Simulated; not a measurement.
# Cs3LaF2: from a guess to a relaxed structure, part 2 of 4

Aim: relax a trial structure of Cs3LaF2 and see where it ends.

DFT PBE, scalar-relativistic, plane waves, PAW. Earlier steps stand in the parts before.

## Step 3: Coarse relaxation

The input, input.yaml:

```yaml
crystal:
  lattice:
    - [5.92164991, 0.0, 0.0]
    - [0.0, 5.92164991, 0.0]
    - [0.0, 0.0, 5.87236843]
  atoms:
    - { symbol: Cs, position: [0.0, 0.5, 0.0] }
    - { symbol: Cs, position: [0.5, 0.0, 0.0] }
    - { symbol: Cs, position: [0.5, 0.5, 0.5] }
    - { symbol: La, position: [0.5, 0.5, 0.0] }
    - { symbol: F, position: [0.0, 0.0, 0.5] }
    - { symbol: F, position: [0.0, 0.0, 0.0] }
basis:
  ecutwfc: 420
kpoints:
  mp_grid: { grid: [4, 4, 4] }
hamiltonian:
  xc: pbe
scf:
  occupations: { method: gaussian, width: 0.1 }
  lower_state_search: "off"
output:
  forces: true
  stress: true
  eigenvalues: true
relax:
  adjacent_minimum: "off"
  f_tol: 0.04
  max_steps: 70
  cell: { stress_tol: 0.4 }
```

Started as:

```console
dft run input.yaml --threads 1 --pin off --max-ram 2560MiB --backend cpu --events-out ev --progress --plain --runs-dir out
```

The log of the run:

```text
Warning: RAYON_NUM_THREADS=1 ignored (pool sized by the plan → 1); use --threads N
Engine: dft, x86_64-unknown-linux-gnu
Pseudopotentials: kind: paw
Pseudopotential: Cs, paw, valence charge 9, recommended cutoff 420 eV (normal), Cs.paw
Pseudopotential: La, paw, valence charge 11, recommended cutoff 420 eV (normal), La.paw
Pseudopotential: F, paw, valence charge 7, recommended cutoff 420 eV (normal), F.paw
Functional definition: PBE
  parameter kappa = 0.804
  parameter beta = 0.06672455060314922
  exchange = pbe_x(kappa = kappa, mu = beta*pi^2/3)
  correlation = pbe_c(beta = beta)
Crystal: 6 atoms, lattice volume = 205.920 Å³
Basis set: ecut = 420 eV, 3951 PW (Γ), exchange–correlation on 80×80×80 points (8 copies of the dense FFT grid, shifted against one another)
Bands: 32, of which v1, the nominal top of the filled ones, is band 26 counted from 1 (25 counted from 0)
Symmetry: 16 space group operations
Space group: P4/mmm (ITA 123), of the structure as read, at distance tolerance 5.9e-5 Å
k-points: 18 of 64
Non-local potential: Cs, projectors of the file, l = 0: 3, l = 1: 2, l = 2: 2, l = 3: 2
Non-local potential: La, projectors of the file, l = 0: 3, l = 1: 2, l = 2: 2, l = 3: 3
Non-local potential: F, projectors of the file, l = 0: 2, l = 1: 2, l = 2: 1
PAW form: soft (Blöchl's): semilocal exchange-correlation on the pseudo side does not see the compensation charge
PAW one-centre angular grid: Cs, 194 points (default); XC on 64 Gauss nodes
PAW one-centre angular grid: La, 590 points (default); XC on 64 Gauss nodes
PAW one-centre angular grid: F, 110 points (default); XC on 64 Gauss nodes
Initial density: superposition of atomic densities (neutral atoms: chi_scale 0, normalization atom), corrected by the library's trained network
Initial wavefunctions: pseudopotential atomic-orbital guess
Functional: x = pbe(κ = 0.804, μ = 0.2195149727645171), c = pbe(β = 0.06672455060314922)
SCF iter   1: F=—  HF=-24876.593882 eV  |F-HF|=—  |Δ(HF+E_count)|=         —  Δρ=2.94e-2  dr2=5.20e0  ethr=1.77e-3  ⟨swp⟩=8.4  Hψ=3027  notcnv=0
preconditioner: auto → LDOS  [metal: Δε(μ)=0.047 eV  Ē_g=9.888 eV  σ=0.100 eV  W_gap=0.25  n_scr=32 (ndim 8)  ℏωp=16.4 eV  f_vac=0.147  D(μ)=3.15/eV (n_scr^D=18)  β→1.0]
SCF iter   2: F=—  HF=-24876.526405 eV  |F-HF|=—  |Δ(HF+E_count)|=   6.75e-2  Δρ=1.35e-1  dr2=4.63e1  ethr=1.77e-3  ⟨swp⟩=11.6  Hψ=3166  notcnv=0  defer=18  recentre
SCF iter   3: F=—  HF=-24875.841630 eV  |F-HF|=—  |Δ(HF+E_count)|=   6.85e-1  Δρ=2.25e-2  dr2=2.81e0  ethr=1.77e-3  ⟨swp⟩=6.1  Hψ=1834  notcnv=0  defer=1
SCF iter   4: F=—  HF=-24875.249277 eV  |F-HF|=—  |Δ(HF+E_count)|=   5.92e-1  Δρ=1.50e-2  dr2=1.11e0  ethr=1.77e-3  ⟨swp⟩=4.7  Hψ=1315  notcnv=0  defer=14
SCF iter   5: F=—  HF=-24874.940976 eV  |F-HF|=—  |Δ(HF+E_count)|=   3.08e-1  Δρ=7.02e-3  dr2=1.39e-1  ethr=1.77e-3  ⟨swp⟩=6.1  Hψ=1425  notcnv=0  defer=13
SCF iter   6: F=—  HF=-24874.917202 eV  |F-HF|=—  |Δ(HF+E_count)|=   2.38e-2  Δρ=5.04e-3  dr2=4.39e-2  ethr=2.67e-4  ⟨swp⟩=2.9  Hψ=1042  notcnv=0  defer=13
SCF iter   7: F=—  HF=-24874.908521 eV  |F-HF|=—  |Δ(HF+E_count)|=   8.68e-3  Δρ=1.60e-3  dr2=4.29e-3  ethr=8.45e-5  ⟨swp⟩=3.6  Hψ=1193  notcnv=0  defer=11
SCF iter   8: F=—  HF=-24874.907880 eV  |F-HF|=—  |Δ(HF+E_count)|=   6.41e-4  Δρ=7.64e-4  dr2=1.41e-3  ethr=8.26e-6  ⟨swp⟩=2.6  Hψ=1241  notcnv=0  defer=11
SCF iter   9: F=—  HF=-24874.907684 eV  |F-HF|=—  |Δ(HF+E_count)|=   1.96e-4  Δρ=1.62e-4  dr2=1.13e-4  ethr=2.72e-6  ⟨swp⟩=2.0  Hψ=680  notcnv=0  defer=10
SCF iter  10: F=—  HF=-24874.907668 eV  |F-HF|=—  |Δ(HF+E_count)|=   1.61e-5  Δρ=6.44e-5  dr2=9.34e-6  ethr=2.17e-7  ⟨swp⟩=2.5  Hψ=1043  notcnv=0  defer=10
SCF iter  11: F=—  HF=-24874.907833 eV  |F-HF|=—  |Δ(HF+E_count)|=   1.66e-4  Δρ=1.76e-5  dr2=9.80e-7  ethr=1.80e-8  ⟨swp⟩=2.1  Hψ=1060  notcnv=0  defer=10
SCF iter  12: F=—  HF=-24874.907834 eV  |F-HF|=—  |Δ(HF+E_count)|=   3.83e-8  Δρ=1.36e-5  dr2=2.89e-7  ethr=1.88e-9  ⟨swp⟩=2.0  Hψ=947  notcnv=0  defer=10
SCF iter  13: F=-24874.907833 eV  HF=-24874.907833 eV  |F-HF|=9.60e-9  |Δ(HF+E_count)|=   4.80e-8  Δρ=2.99e-6  dr2=1.77e-8  ethr=1.92e-10  ⟨swp⟩=13.2  Hψ=3559  notcnv=0
SCF 1 converged in 13 iterations: F = -24874.907833 eV  dr2 = 1.77e-8
relax step   1: F+E_penalty+E_count = -24874.90783347 eV  Δ(F+E_penalty+E_count) = +0.000e0 eV  max|allowed force component| = 9.105e-30 eV/Å  Δτ_max = 0.0000 Å  P = +3.979 GPa  Ω = 205.920 Å³  (13 SCF iters, dr2 threshold 1.00e-7 eV, accepted)
Crystal: 6 atoms, lattice volume = 222.249 Å³
Basis set: ecut = 420 eV, 4337 PW (Γ), exchange–correlation on 80×80×80 points (8 copies of the dense FFT grid, shifted against one another)
Initial density: handed on by an earlier stage of this run
Initial wavefunctions: those handed on with the density
iter 1 solved again at ethr=1.40e-3 eV; its pass at ethr=3.10e-3 eV (dr2=7.28e-1 eV) is discarded
SCF iter   1: F=—  HF=-24875.556629 eV  |F-HF|=—  |Δ(HF+E_count)|=         —  Δρ=1.34e-2  dr2=7.34e-1  ethr=1.40e-3  ⟨swp⟩=1.2  Hψ=3616  notcnv=0  defer=1
preconditioner: auto → LDOS  [insulator: Δε(μ)=0.120 eV  Ē_g=7.439 eV  σ=0.100 eV  W_gap=0.59  n_scr=32 (ndim 8)  ℏωp=14.5 eV  f_vac=0.164  D(μ)=2.98/eV (n_scr^D=18)  ε∞_Penn≈4.8  β→1.0]
SCF iter   2: F=—  HF=-24875.934051 eV  |F-HF|=—  |Δ(HF+E_count)|=   3.77e-1  Δρ=7.33e-2  dr2=1.38e1  ethr=1.40e-3  ⟨swp⟩=5.8  Hψ=1542  notcnv=0  defer=3  recentre
SCF iter   3: F=—  HF=-24875.456125 eV  |F-HF|=—  |Δ(HF+E_count)|=   4.78e-1  Δρ=8.70e-3  dr2=3.87e-1  ethr=1.40e-3  ⟨swp⟩=3.7  Hψ=1391  notcnv=0  defer=11
SCF iter   4: F=—  HF=-24875.368264 eV  |F-HF|=—  |Δ(HF+E_count)|=   8.79e-2  Δρ=6.01e-3  dr2=1.39e-1  ethr=7.45e-4  ⟨swp⟩=3.1  Hψ=862  notcnv=0  defer=12
SCF iter   5: F=—  HF=-24875.334388 eV  |F-HF|=—  |Δ(HF+E_count)|=   3.39e-2  Δρ=2.25e-3  dr2=1.52e-2  ethr=2.67e-4  ⟨swp⟩=2.7  Hψ=752  notcnv=0  defer=10
SCF iter   6: F=—  HF=-24875.331321 eV  |F-HF|=—  |Δ(HF+E_count)|=   3.07e-3  Δρ=1.09e-3  dr2=2.62e-3  ethr=2.92e-5  ⟨swp⟩=2.2  Hψ=973  notcnv=0  defer=11
SCF iter   7: F=—  HF=-24875.330815 eV  |F-HF|=—  |Δ(HF+E_count)|=   5.06e-4  Δρ=3.37e-4  dr2=1.65e-4  ethr=5.04e-6  ⟨swp⟩=2.0  Hψ=977  notcnv=0  defer=11
SCF iter   8: F=—  HF=-24875.331614 eV  |F-HF|=—  |Δ(HF+E_count)|=   7.99e-4  Δρ=8.80e-5  dr2=1.41e-5  ethr=3.17e-7  ⟨swp⟩=2.0  Hψ=982  notcnv=0  defer=13
SCF iter   9: F=—  HF=-24875.331628 eV  |F-HF|=—  |Δ(HF+E_count)|=   1.42e-5  Δρ=6.56e-5  dr2=1.14e-5  ethr=2.72e-8  ⟨swp⟩=2.2  Hψ=993  notcnv=0  defer=13
SCF iter  10: F=—  HF=-24875.331628 eV  |F-HF|=—  |Δ(HF+E_count)|=   2.18e-7  Δρ=4.37e-5  dr2=4.38e-6  ethr=2.20e-8  ⟨swp⟩=2.1  Hψ=943  notcnv=0  defer=13
SCF iter  11: F=-24875.331628 eV  HF=-24875.331628 eV  |F-HF|=1.74e-7  |Δ(HF+E_count)|=   4.73e-7  Δρ=1.35e-5  dr2=4.22e-7  ethr=1.15e-9  ⟨swp⟩=8.7  Hψ=3144  notcnv=0
the search or the solves at the SCF's close seem to have found levels that the self-consistency loop had missed (the run counts 1). By its estimate they hold under 1e-12 electrons; where the run keeps them, the occupations were computed again with them
SCF 2 converged in 11 iterations: F = -24875.331628 eV  dr2 = 4.22e-7
relax step   2: F+E_penalty+E_count = -24875.33162751 eV  Δ(F+E_penalty+E_count) = -4.238e-1 eV  max|allowed force component| = 5.326e-29 eV/Å  Δτ_max = 0.0000 Å  P = +1.852 GPa  Ω = 222.249 Å³  energy of the carried Pulay correction = -1.201e-2 eV  (11 SCF iters, dr2 threshold 6.00e-7 eV, accepted)
Crystal: 6 atoms, lattice volume = 232.757 Å³
Basis set: ecut = 420 eV, 4537 PW (Γ), exchange–correlation on 80×80×80 points (8 copies of the dense FFT grid, shifted against one another)
iter 1 solved again at ethr=5.42e-4 eV; its pass at ethr=3.10e-3 eV (dr2=2.82e-1 eV) is discarded
SCF iter   1: F=—  HF=-24875.665451 eV  |F-HF|=—  |Δ(HF+E_count)|=         —  Δρ=8.64e-3  dr2=2.84e-1  ethr=5.42e-4  ⟨swp⟩=1.2  Hψ=3617  notcnv=0
preconditioner: auto → LDOS  [metal: Δε(μ)=0.064 eV  Ē_g=7.146 eV  σ=0.100 eV  W_gap=0.33  n_scr=32 (ndim 8)  ℏωp=14.2 eV  f_vac=0.175  D(μ)=2.38/eV (n_scr^D=6)  β→1.0]
SCF iter   2: F=—  HF=-24875.799002 eV  |F-HF|=—  |Δ(HF+E_count)|=   1.34e-1  Δρ=3.01e-2  dr2=2.10e0  ethr=5.42e-4  ⟨swp⟩=5.1  Hψ=1411  notcnv=0  defer=2  recentre
SCF iter   3: F=—  HF=-24875.610624 eV  |F-HF|=—  |Δ(HF+E_count)|=   1.88e-1  Δρ=4.63e-3  dr2=9.06e-2  ethr=5.42e-4  ⟨swp⟩=3.6  Hψ=1431  notcnv=0  defer=6
SCF iter   4: F=—  HF=-24875.584796 eV  |F-HF|=—  |Δ(HF+E_count)|=   2.58e-2  Δρ=1.10e-3  dr2=3.32e-3  ethr=1.74e-4  ⟨swp⟩=2.3  Hψ=852  notcnv=0  defer=5
SCF iter   5: F=—  HF=-24875.585308 eV  |F-HF|=—  |Δ(HF+E_count)|=   5.12e-4  Δρ=9.76e-4  dr2=1.58e-3  ethr=6.39e-6  ⟨swp⟩=2.4  Hψ=1053  notcnv=0  defer=5
SCF iter   6: F=—  HF=-24875.585060 eV  |F-HF|=—  |Δ(HF+E_count)|=   2.48e-4  Δρ=2.34e-4  dr2=1.08e-4  ethr=3.04e-6  ⟨swp⟩=2.0  Hψ=932  notcnv=0  defer=5
SCF iter   7: F=—  HF=-24875.585879 eV  |F-HF|=—  |Δ(HF+E_count)|=   8.18e-4  Δρ=7.02e-5  dr2=1.23e-5  ethr=2.08e-7  ⟨swp⟩=2.0  Hψ=980  notcnv=0  defer=5
SCF iter   8: F=—  HF=-24875.585879 eV  |F-HF|=—  |Δ(HF+E_count)|=   4.90e-7  Δρ=2.57e-5  dr2=1.48e-6  ethr=2.37e-8  ⟨swp⟩=2.1  Hψ=914  notcnv=0  defer=5
SCF iter   9: F=-24875.585879 eV  HF=-24875.585879 eV  |F-HF|=2.53e-8  |Δ(HF+E_count)|=   3.55e-7  Δρ=6.98e-6  dr2=1.10e-7  ethr=1.15e-9  ⟨swp⟩=10.9  Hψ=3262  notcnv=0
SCF 3 converged in 9 iterations: F = -24875.585879 eV  dr2 = 1.10e-7
relax step   3: F+E_penalty+E_count = -24875.58587940 eV  Δ(F+E_penalty+E_count) = -2.543e-1 eV  max|allowed force component| = 1.137e-29 eV/Å  Δτ_max = 0.0000 Å  P = +1.059 GPa  Ω = 232.757 Å³  energy of the carried Pulay correction = -1.945e-2 eV  (9 SCF iters, dr2 threshold 6.00e-7 eV, accepted)
[... from here on, the SCF cycles and remarks between the steps are left out ...]
relax step   4: F+E_penalty+E_count = -24875.70029311 eV  Δ(F+E_penalty+E_count) = -1.144e-1 eV  max|allowed force component| = 8.332e-30 eV/Å  Δτ_max = 0.0000 Å  P = +0.443 GPa  Ω = 241.481 Å³  energy of the carried Pulay correction = -2.548e-2 eV  (9 SCF iters, dr2 threshold 6.00e-7 eV, accepted)
relax step   5: F+E_penalty+E_count = -24875.70599320 eV  Δ(F+E_penalty+E_count) = -5.700e-3 eV  max|allowed force component| = 1.578e-30 eV/Å  Δτ_max = 0.0000 Å  P = -0.063 GPa  Ω = 247.150 Å³  energy of the carried Pulay correction = -2.913e-2 eV  (8 SCF iters, dr2 threshold 6.00e-7 eV, accepted)
relax step   6: F+E_penalty+E_count = -24875.88675324 eV  Δ(F+E_penalty+E_count) = -1.808e-1 eV  max|allowed force component| = 4.766e-30 eV/Å  Δτ_max = 0.0000 Å  P = +0.871 GPa  Ω = 247.150 Å³  stress off target by 1.89e0 GPa  SCF on the basis re-selected at this cell (its energy is not comparable with the rows above)  (8 SCF iters)
relax step   7: F+E_penalty+E_count = -24875.97422975 eV  Δ(F+E_penalty+E_count) = -8.748e-2 eV  max|allowed force component| = 9.516e-30 eV/Å  Δτ_max = 0.0000 Å  P = +0.452 GPa  Ω = 259.963 Å³  energy of the carried Pulay correction = -1.047e-2 eV  (10 SCF iters, dr2 threshold 6.00e-7 eV, accepted)
relax step   8: F+E_penalty+E_count = -24876.01340016 eV  Δ(F+E_penalty+E_count) = -3.917e-2 eV  max|allowed force component| = 1.305e-29 eV/Å  Δτ_max = 0.0000 Å  P = +0.237 GPa  Ω = 272.258 Å³  energy of the carried Pulay correction = -2.556e-2 eV  (10 SCF iters, dr2 threshold 6.00e-7 eV, accepted)
relax step   9: F+E_penalty+E_count = -24876.01412532 eV  Δ(F+E_penalty+E_count) = -7.252e-4 eV  max|allowed force component| = 4.562e-29 eV/Å  Δτ_max = 0.0000 Å  P = -0.080 GPa  Ω = 284.672 Å³  energy of the carried Pulay correction = -4.333e-2 eV  (11 SCF iters, dr2 threshold 6.00e-7 eV, accepted)
relax step  10: F+E_penalty+E_count = -24876.11153266 eV  Δ(F+E_penalty+E_count) = -9.741e-2 eV  max|allowed force component| = 8.572e-29 eV/Å  Δτ_max = 0.0000 Å  P = +0.273 GPa  Ω = 284.672 Å³  stress off target by 7.45e-1 GPa  SCF on the basis re-selected at this cell (its energy is not comparable with the rows above)  (9 SCF iters)
relax step  11: F+E_penalty+E_count = -24876.14525871 eV  Δ(F+E_penalty+E_count) = -3.373e-2 eV  max|allowed force component| = 7.363e-30 eV/Å  Δτ_max = 0.0000 Å  P = +0.224 GPa  Ω = 295.706 Å³  energy of the carried Pulay correction = -7.254e-3 eV  (11 SCF iters, dr2 threshold 6.00e-7 eV, accepted)
relax step  12: F+E_penalty+E_count = -24876.15429913 eV  Δ(F+E_penalty+E_count) = -9.040e-3 eV  max|allowed force component| = 1.085e-30 eV/Å  Δτ_max = 0.0000 Å  P = +0.052 GPa  Ω = 309.093 Å³  energy of the carried Pulay correction = -1.975e-2 eV  (11 SCF iters, dr2 threshold 5.64e-7 eV, accepted)
relax step  13: F+E_penalty+E_count = -24876.15011117 eV  Δ(F+E_penalty+E_count) = +4.188e-3 eV  max|allowed force component| = 3.747e-30 eV/Å  Δτ_max = 0.0000 Å  P = -0.005 GPa  Ω = 313.809 Å³  energy of the carried Pulay correction = -2.537e-2 eV  (12 SCF iters, accepted)
Basis set: ecut = 420 eV, 6129 PW (Γ), exchange–correlation on 90×90×120 points (8 copies of the dense FFT grid, shifted against one another)
iter 1 solved again at ethr=1.31e-6 eV; its pass at ethr=3.10e-3 eV (dr2=6.81e-4 eV) is discarded
SCF iter   1: F=—  HF=-24876.190224 eV  |F-HF|=—  |Δ(HF+E_count)|=         —  Δρ=7.75e-4  dr2=3.19e-4  ethr=1.31e-6  ⟨swp⟩=3.3  Hψ=4527  notcnv=0
preconditioner: auto → LDOS  [metal: Δε(μ)=0.015 eV  Ē_g=6.542 eV  σ=0.100 eV  W_gap=0.08  n_scr=36 (ndim 8)  ℏωp=12.2 eV  f_vac=0.272  D(μ)=12.22/eV (n_scr^D=98)  β→1.0]
SCF iter   2: F=—  HF=-24876.193343 eV  |F-HF|=—  |Δ(HF+E_count)|=   3.12e-3  Δρ=5.46e-4  dr2=5.49e-4  ethr=6.14e-7  ⟨swp⟩=2.3  Hψ=970  notcnv=0
SCF iter   3: F=—  HF=-24876.193194 eV  |F-HF|=—  |Δ(HF+E_count)|=   1.49e-4  Δρ=1.24e-4  dr2=2.24e-5  ethr=6.14e-7  ⟨swp⟩=2.0  Hψ=946  notcnv=0
SCF iter   4: F=—  HF=-24876.193081 eV  |F-HF|=—  |Δ(HF+E_count)|=   1.13e-4  Δρ=2.95e-5  dr2=1.62e-6  ethr=4.30e-8  ⟨swp⟩=2.0  Hψ=962  notcnv=0
SCF iter   5: F=—  HF=-24876.193019 eV  |F-HF|=—  |Δ(HF+E_count)|=   6.20e-5  Δρ=4.30e-6  dr2=3.57e-8  ethr=3.12e-9  ⟨swp⟩=2.0  Hψ=959  notcnv=0
SCF iter   6: F=—  HF=-24876.193019 eV  |F-HF|=—  |Δ(HF+E_count)|=   9.75e-8  Δρ=8.86e-7  dr2=6.72e-9  ethr=7.38e-12  ⟨swp⟩=6.1  Hψ=2557  notcnv=0
SCF iter   7: F=-24876.193019 eV  HF=-24876.193019 eV  |F-HF|=1.41e-9  |Δ(HF+E_count)|=   2.01e-9  Δρ=4.68e-7  dr2=2.73e-9  ethr=7.38e-12  ⟨swp⟩=4.6  Hψ=2062  notcnv=0
SCF 14 converged in 7 iterations: F = -24876.193019 eV  dr2 = 2.73e-9
relax step  14: F+E_penalty+E_count = -24876.19301907 eV  Δ(F+E_penalty+E_count) = -4.291e-2 eV  max|allowed force component| = 1.446e-30 eV/Å  Δτ_max = 0.0000 Å  P = +0.094 GPa  Ω = 313.809 Å³  stress off target by 2.73e-1 GPa  SCF on the basis re-selected at this cell (its energy is not comparable with the rows above)  (7 SCF iters)
basis re-selected at this cell: Δ(F+E_penalty+E_count) = -4.291e-2 eV, ΔP = +0.099 GPa vs the last step (what re-selecting the basis moved, of the pressure what is left beyond the Pulay correction that the steps carried, after the strain that the cell walked since its last selection, with what the two solves' SCF thresholds leave and, on support functions, any second-order correction that the steps lacked; it is no measure of the basis error at this ecutwfc). The dense FFT grid was sized anew with the basis: this SCF ran on 45×45×60 points, the steps before it on 45×45×54, so part of this shift can come from that change (see relax.cell in the input reference). This SCF's stress stands 2.73e-1 GPa from its target on what of the cell is left free (relax.cell.stress_tol is 4.00e-1 GPa) and its largest allowed force component is 1.45e-30 eV/Å (relax.f_tol is 4.00e-2 eV/Å): within both
SCF converged after 7 iterations
Free energy (F): -24876.193019 eV
Harris-Foulkes:  -24876.193019 eV  (|F-HF|=1.41e-9)
Internal energy: -24876.131921 eV  (E = F + TS)
E sigma→0 (E₀):  -24876.162470 eV
Entropy (-TS):   -0.061098 eV (-10.183 meV/atom)
Fermi energy:    3.174597 eV
--- Per-component energies (eV) ---
  E_band       = -427.434281
  E_kinetic    = 1037.738659
  E_local      = -3644.426356  (includes V_loc(G=0)·N_el)
  E_nonlocal   = 331.002305
  E_hartree    = 1418.299635
  E_xc         = -823.587911
  E_vxc        = -733.937421  (∫ρ·V_xc dr)
  E_paw        = -21015.246306  (= ΣΔE_a)
  E_vpaw       = -254.413583  (= ΣTr[D̂ρ^β])
  E_aug_tail   = 0.004075  (compensation charges beyond the density's cutoff)
  E_ewald      = -2179.916023
  E_smearing   = -0.061098  (= −TS)
  E_closure    = 0.000000  (closes the sum)
  Σ components = -24876.193019   (vs F -24876.193019, Δ=0.00e0)
--- Forces (eV/Å), atoms counted from 1 ---
  atom   1  Cs    -0.00000000     0.00000000     0.00000000
  atom   2  Cs    -0.00000000     0.00000000     0.00000000
  atom   3  Cs     0.00000000    -0.00000000     0.00000000
  atom   4  La     0.00000000    -0.00000000     0.00000000
  atom   5  F      0.00000000     0.00000000     0.00000000
  atom   6  F      0.00000000     0.00000000     0.00000000
  max |Σ_I F_I| component: 2.76e-30 eV/Å
--- Stress (GPa, compression-positive) ---
        0.003950       0.000000       0.000000
        0.000000       0.003950       0.000000
        0.000000       0.000000       0.273121
  P = ⅓ Tr σ = 0.0937 GPa (0.937 kbar)
--- Band table (eV; the first three rows and the last of 18) ---
  k-point 0: bands = ["-30.5277", "-19.9408", "-19.8884", "-19.7047", "-18.0551", "-15.9707", "-14.7835", "-14.7835", "-14.1566", "-6.7384", "-6.6127", "-6.6127", "-6.6118", "-6.5494", "-6.4398", "-6.4398", "-6.3874", "-6.3874", "0.4240", "0.4240", "0.4614", "2.1364", "2.3321", "2.3321", "2.4211", "2.5573", "2.7554", "2.7554", "3.2495", "3.6294", "4.1550", "4.1615"]
  k-point 1: bands = ["-30.5277", "-19.9407", "-19.8884", "-19.7049", "-18.0551", "-15.9707", "-14.7835", "-14.7835", "-14.1550", "-6.7232", "-6.6119", "-6.6114", "-6.6114", "-6.5782", "-6.4414", "-6.4414", "-6.3876", "-6.3876", "0.4240", "0.4240", "0.4633", "2.1370", "2.3276", "2.3276", "2.3897", "2.8029", "2.8029", "2.8730", "3.2498", "3.6435", "4.1488", "4.1488"]
  k-point 2: bands = ["-30.5277", "-19.9407", "-19.8884", "-19.7051", "-18.0551", "-15.9707", "-14.7835", "-14.7835", "-14.1534", "-6.6988", "-6.6163", "-6.6120", "-6.6101", "-6.6101", "-6.4431", "-6.4431", "-6.3877", "-6.3877", "0.4239", "0.4239", "0.4650", "2.1376", "2.3236", "2.3236", "2.3754", "2.8526", "2.8526", "3.2501", "3.3365", "3.7238", "4.0896", "4.1339"]
  k-point 17: bands = ["-30.5234", "-20.0217", "-20.0217", "-19.7045", "-18.1023", "-15.9706", "-14.2890", "-14.2890", "-14.1428", "-7.6700", "-7.5046", "-6.7235", "-6.7235", "-6.6539", "-6.6090", "-6.4423", "-6.4423", "-6.0772", "-0.0654", "-0.0654", "0.3900", "2.3047", "2.3047", "2.4188", "3.8340", "3.8340", "3.8581", "3.9008", "3.9039", "4.0413", "4.0413", "4.1148"]
--- Relaxed structure (11 steps of the walk, 11 accepted, 3 SCFs on fresh bases) ---
  F+E_penalty+E_count = -24876.19301907 eV   max|allowed force component| = 1.446e-30 eV/Å   (the final SCF, on the basis selected at the relaxed cell)
  cell:  # Å, volume = 313.8088 Å³
    - [6.116299598212057, -5.793907419226514e-34, 0.0]
    - [-5.793907419226514e-34, 6.116299598212057, 0.0]
    - [0.0, 0.0, 8.388564659057156]
  atoms:
    - { symbol: Cs, position: [-3.032293630482338e-35, 0.5, 0.0] }
    - { symbol: Cs, position: [0.5, -1.5193779967387784e-35, 0.0] }
    - { symbol: Cs, position: [0.5, 0.5, 0.49999999999999994] }
    - { symbol: La, position: [0.5, 0.5, 0.0] }
    - { symbol: F, position: [-1.9283647754132606e-36, 3.0571769072421923e-37, 0.49999999999999994] }
    - { symbol: F, position: [-1.396588447300435e-35, 2.7395642503136675e-37, 0.0] }
```

Wall time 2.8 min (1 thread of Intel Xeon Platinum 8223CL at 3.00GHz (Skylake/Cascade Lake), shared host); peak memory 0.67 GiB.

The steps of the relaxation:

| step | energy from step 1 (eV/cell) | largest force component (eV/Å) | pressure (GPa) | volume (Å³) |
| --- | --- | --- | --- | --- |
| 1 | 0.0000 | 0.0000 | 3.98 | 205.92 |
| 2 | -0.4238 | 0.0000 | 1.85 | 222.25 |
| 3 | -0.6780 | 0.0000 | 1.06 | 232.76 |
| 4 | -0.7925 | 0.0000 | 0.44 | 241.48 |
| 5 | -0.7982 | 0.0000 | -0.06 | 247.15 |
| 6 | -0.9789 | 0.0000 | 0.87 | 247.15 |
| 7 | -1.0664 | 0.0000 | 0.45 | 259.96 |
| 8 | -1.1056 | 0.0000 | 0.24 | 272.26 |
| 9 | -1.1063 | 0.0000 | -0.08 | 284.67 |
| 10 | -1.2037 | 0.0000 | 0.27 | 284.67 |
| 11 | -1.2374 | 0.0000 | 0.22 | 295.71 |
| 12 | -1.2465 | 0.0000 | 0.05 | 309.09 |
| 13 | -1.2423 | 0.0000 | -0.01 | 313.81 |
| 14 | -1.2852 | 0.0000 | 0.09 | 313.81 |

Step 1 is the start. Steps 6, 10, 14 each repeat the geometry before them on a plane-wave basis chosen anew, so the energy can jump there without any move. The walk judges its steps with a correction for the finite basis (Pulay term) that this column leaves out, so accepted steps can climb here and lower ones be refused.

|  | before | after | change |
| --- | --- | --- | --- |
| a (Å) | 5.922 | 6.116 | +3.3 % |
| b (Å) | 5.922 | 6.116 | +3.3 % |
| c (Å) | 5.872 | 8.389 | +42.8 % |
| volume (Å³/atom) | 34.32 | 52.30 | +52.4 % |
| shortest distance (Å) | 2.936 | 3.058 | +4.2 % |
| space group (0.01 Å) | P4/mmm | P4/mmm | same |

Forces and stress were held to the start's 16 operations: a distortion of lower symmetry was not tested.

(Continued in part 3 of 4.)
